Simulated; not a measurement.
# NaCa2: one candidate structure, part 2 of 4

Aim: relax NaCa2 from this start, AlB2 type (P6/mmm, No. 191), and see where it ends.

DFT PBE, scalar-relativistic, plane waves, PAW.

## (4) Relaxing cell and atoms

Contents of input.yaml:

```yaml
crystal:
  lattice:
    - [6.2139711086, 0.0, 0.0]
    - [-3.1069855543, 5.3814568385, 0.0]
    - [0.0, 0.0, 3.7527297121]
  atoms:
    - { symbol: Na, position: [0.0, 0.0, 0.0] }
    - { symbol: Ca, position: [0.3333333333, 0.6666666667, 0.5] }
    - { symbol: Ca, position: [0.6666666667, 0.3333333333, 0.5] }
basis:
  ecutwfc: 420
kpoints:
  mp_grid: { grid: [12, 12, 12] }
hamiltonian:
  xc: pbe
scf:
  occupations: { method: gaussian, width: 0.1 }
output:
  forces: true
  stress: true
  eigenvalues: true
  write_density: true
  write_potential: true
  elf: true
  volumetric_format: npy
relax:
  adjacent_minimum: "off"
  f_tol: 0.01
  max_steps: 80
  cell: { stress_tol: 0.05 }
```

The run is started by

```bash
> dft run input.yaml --threads 1 --pin off --max-ram 2560MiB --backend cpu --events-out ev --progress --plain --runs-dir out
```

The log of the run (excerpt; [...] marks lines left out):

```text
Warning: RAYON_NUM_THREADS=1 ignored (pool sized by the plan → 1); use --threads N
[...]
Pseudopotentials: kind: paw
Pseudopotential: Na, paw, valence charge 9, recommended cutoff 420 eV (normal), Na.paw
Pseudopotential: Ca, paw, valence charge 10, recommended cutoff 420 eV (normal), Ca.paw
Functional definition: PBE
[...]
Crystal: 3 atoms, lattice volume = 125.492 Å³
[...]
  F+E_penalty+E_count = -5119.64344941 eV   max|allowed force component| = 5.782e-19 eV/Å   (the final SCF, on the basis selected at the relaxed cell)
  cell:  # Å, volume = 125.7317 Å³
    - [6.296561232780802, 0.0, 0.0]
    - [-3.148280616390401, 5.452981984072437, 0.0]
    - [0.0, 0.0, 3.661907617992465]
  atoms:
    - { symbol: Na, position: [3.080633888371884e-37, 1.9882368517152507e-36, 0.0] }
    - { symbol: Ca, position: [0.3333333333333333, 0.6666666666666666, 0.49999999999999994] }
    - { symbol: Ca, position: [0.6666666666666666, 0.3333333333333333, 0.49999999999999994] }
```

Wall time 67 s (1 thread of Arm Neoverse V2, shared host); peak memory 0.54 GiB.

The steps of the relaxation:

| step | E - E(step 1) (eV/cell) | largest force component (eV/Å) | pressure (GPa) | volume (Å³) |
| --- | --- | --- | --- | --- |
| 1 | 0.0000 | 0.0000 | 0.07 | 125.49 |
| 2 | -0.0101 | 0.0000 | 0.03 | 125.66 |
| 3 | -0.0135 | 0.0000 | 0.01 | 125.73 |
| 4 | -0.0135 | 0.0000 | 0.01 | 125.73 |

Step 1 is the start. Step 4 repeats the geometry before it on a plane-wave basis chosen anew for that cell, so its energy need not be comparable with the rows above.

|  | before | after | change |
| --- | --- | --- | --- |
| a (Å) | 6.214 | 6.297 | +1.3 % |
| b (Å) | 6.214 | 6.297 | +1.3 % |
| c (Å) | 3.753 | 3.662 | -2.4 % |
| volume (Å³/atom) | 41.83 | 41.91 | +0.2 % |
| shortest distance (Å) | 3.588 | 3.635 | +1.3 % |
| space group (0.01 Å) | P6/mmm | P6/mmm | same |

The run keeps the 24 symmetry operations of the start, so it could not have lowered the symmetry.

Density in a lattice plane of the grid's cell (edges 6.30 and 6.30 Å, at 0.500 of the third edge), which holds Ca.

Ten even steps from ' ' (0.03 e/Å³) to '@' (6.55 e/Å³):
```
                                                
                                                
                                                
                ..::::..                        
              ::++**++::                        
            --**@@@@**::                        
          ::++@@@@%%==..                        
          ::++##**==..                          
          ..----::..                            
                                                
                              ..::----..        
                            ..==**##++::        
                          ..==%%@@@@++::        
                          ::**@@@@**--          
                          ::++**++::            
                          ..::::..              
                                                
                                                
                                                
                                                
```
Columns run along the first of these edges and rows up along the second, over one cell in 24 and 20 even steps from the bottom left corner. Atoms in the plane (fractional): Ca at (0.33, 0.67), Ca at (0.67, 0.33).

ELF in the same plane.

Ten even steps from '0' (0.06) to '9' (0.86):
```
333444432110011344544333
344443210000000134444333
444431001343100024444444
454310047998510024544444
543001699999610034554445
541016999999500245443444
420048998997101343211224
310069999972002310000012
210058998620021000000001
210025652001210025652001
210000000012002689985001
321000001320027999996001
442211234310179989984002
544434454200599999961014
554445543001699999610034
444444542001589974001345
444444442000134310013444
333344443100000001234444
333344544311001123444433
223445554432223445554432
```
Columns run along the first of these edges and rows up along the second, over one cell in 24 and 20 even steps from the bottom left corner. Atoms in the plane (fractional): Ca at (0.33, 0.67), Ca at (0.67, 0.33).

Both are smooth fields of the valence electrons: close to the nuclei they are not physical.

Maxima of ELF outside the ion cores: 0.65 between the atoms, 2.6 Å from Ca.

## (5) Changing settings: ecutwfc 18.4 Ry, dr2_threshold 1.0e-08, accuracy low

Contents of input.yaml:

```yaml
crystal:
  lattice:
    - [6.2965612328, 0.0, 0.0]
    - [-3.1482806164, 5.4529819841, 0.0]
    - [0.0, 0.0, 3.661907618]
  atoms:
    - { symbol: Na, position: [0.0, 0.0, 0.0] }
    - { symbol: Ca, position: [0.3333333333, 0.6666666667, 0.5] }
    - { symbol: Ca, position: [0.6666666667, 0.3333333333, 0.5] }
basis:
  ecutwfc: "18.4 Ry"
kpoints:
  mp_grid: { grid: [12, 12, 12] }
hamiltonian:
  xc: pbe
scf:
  occupations: { method: gaussian, width: 0.1 }
  convergence: { dr2_threshold: 1.0e-08 }
output:
  forces: true
  eigenvalues: true
  stress: true
accuracy: low
```

The run is started by

```bash
> dft run input.yaml --threads 1 --pin off --max-ram 2560MiB --backend cpu --events-out ev --progress --plain --runs-dir out
```

The log of the run (excerpt; [...] marks lines left out):

```text
Warning: basis.ecutwfc = 250.34475346308957 eV is below the records' recommended 420 eV, and the density's cutoff is lower with it unless basis.ecutrho_ratio is high enough to keep the records' density cutoff: compare with a run at a higher cutoff
Warning: output.stress: scf.convergence.dr2_threshold = 1e-8 eV is looser than the 3e-10 eV advised for a printed stress (1e-10 eV for each atom of the cell: 3). What an SCF threshold leaves in a stress goes as its square root, and in the free energy as the threshold itself, and one [...]
Warning: RAYON_NUM_THREADS=1 ignored (pool sized by the plan → 1); use --threads N
[...]
[... 1 set-up line as earlier in the session ...]
[...]
E sigma→0 (E₀):  -5118.874962 eV
Entropy (-TS):   -0.015800 eV (-5.267 meV/atom)
Fermi energy:    3.766781 eV
[...]
--- Forces (eV/Å), atoms counted from 1 ---
  atom   1  Na     0.00000000     0.00000000     0.00000000
  atom   2  Ca     0.00000000     0.00000000     0.00000000
  atom   3  Ca     0.00000000    -0.00000000     0.00000000
[...]
--- Stress (GPa, compression-positive) ---
        0.017464       0.000000       0.000000
        0.000000       0.017464       0.000000
        0.000000       0.000000       0.073574
  P = ⅓ Tr σ = 0.0362 GPa (0.362 kbar)
--- Band table (eV; the first three rows and the last of 133) ---
  k-point 0: bands = ["-48.8841", "-38.7655", "-38.7449", "-20.7871", "-20.7620", "-20.7620", "-19.7613", "-19.7613", "-19.6690", "-19.6690", "-19.6332", "-19.6094", "-0.0089", "4.0846", "4.0846", "4.2863", "4.2863", "4.2899", "4.4376"]
[...]
```

Run time: 7.4 s. Hardware: 1 thread of Arm Neoverse V2, shared host; peak memory 0.37 GiB.

| run | ending | energy change | pressure (GPa) | gap (eV) | force (eV/Å) | cycles | time |
| --- | --- | --- | --- | --- | --- | --- | --- |
| step 4 | converged | 0 | 0.0 | 0.00 | 0.00 | - | 67 s |
| variant | converged | +253.5 meV/atom | 0.0 | 0.00 | 0.00 | 8 | 7.4 s |

Changing the cutoff, convergence setting and accuracy level moves the energy by +253.5 meV/atom. The log warns that the cutoff is under what these potentials recommend, so the shift holds truncation error. These settings are too coarse to quote as the system's properties.

## (6) Reference for the rattle test

Contents of input.yaml:

```yaml
crystal:
  lattice:
    - [0.0, 0.0, -3.661907618]
    - [3.1482806164, -5.4529819841, 0.0]
    - [-9.4448418492, -5.4529819841, 0.0]
  atoms:
    - { symbol: Na, position: [0.0, 1.0, 1.0] }
    - { symbol: Na, position: [0.0, 0.5, 0.5] }
    - { symbol: Ca, position: [0.5, 0.5, 0.8333333333] }
    - { symbol: Ca, position: [0.5, 1.0, 0.3333333333] }
    - { symbol: Ca, position: [0.5, 1.0, 0.6666666667] }
    - { symbol: Ca, position: [0.5, 0.5, 0.1666666667] }
basis:
  ecutwfc: 420
kpoints:
  mp_grid: { grid: [6, 4, 2] }
hamiltonian:
  xc: pbe
scf:
  occupations: { method: gaussian, width: 0.1 }
output:
  forces: true
  stress: true
  eigenvalues: true
```

The run is started by

```bash
> dft run input.yaml --threads 1 --pin off --max-ram 2560MiB --backend cpu --events-out ev --progress --plain --runs-dir out
```

The log of the run (excerpt; [...] marks lines left out):

```text
Warning: RAYON_NUM_THREADS=1 ignored (pool sized by the plan → 1); use --threads N
[...]
[... 4 set-up lines as earlier in the session ...]
[...]
Crystal: 6 atoms, lattice volume = 251.463 Å³
[...]
  atom   3  Ca    -0.01362315    -0.00786533    -0.00000000
  atom   4  Ca    -0.01362315    -0.00786533    -0.00000000
  atom   5  Ca     0.01362315     0.00786533    -0.00000000
  atom   6  Ca     0.01362315     0.00786533    -0.00000000
[...]
--- Stress (GPa, compression-positive) ---
        0.095827       0.163932      -0.000000
        0.163932      -0.093465      -0.000000
       -0.000000      -0.000000       0.095601
  P = ⅓ Tr σ = 0.0327 GPa (0.327 kbar)
--- Band table (eV; the first three rows and the last of 24) ---
[...]
```

Wall time 10 s (1 thread of Arm Neoverse V2, shared host); peak memory 0.47 GiB.

The cell is 2 times the relaxed one, so that distortions of longer period can show.

(Continued in part 3 of 4.)
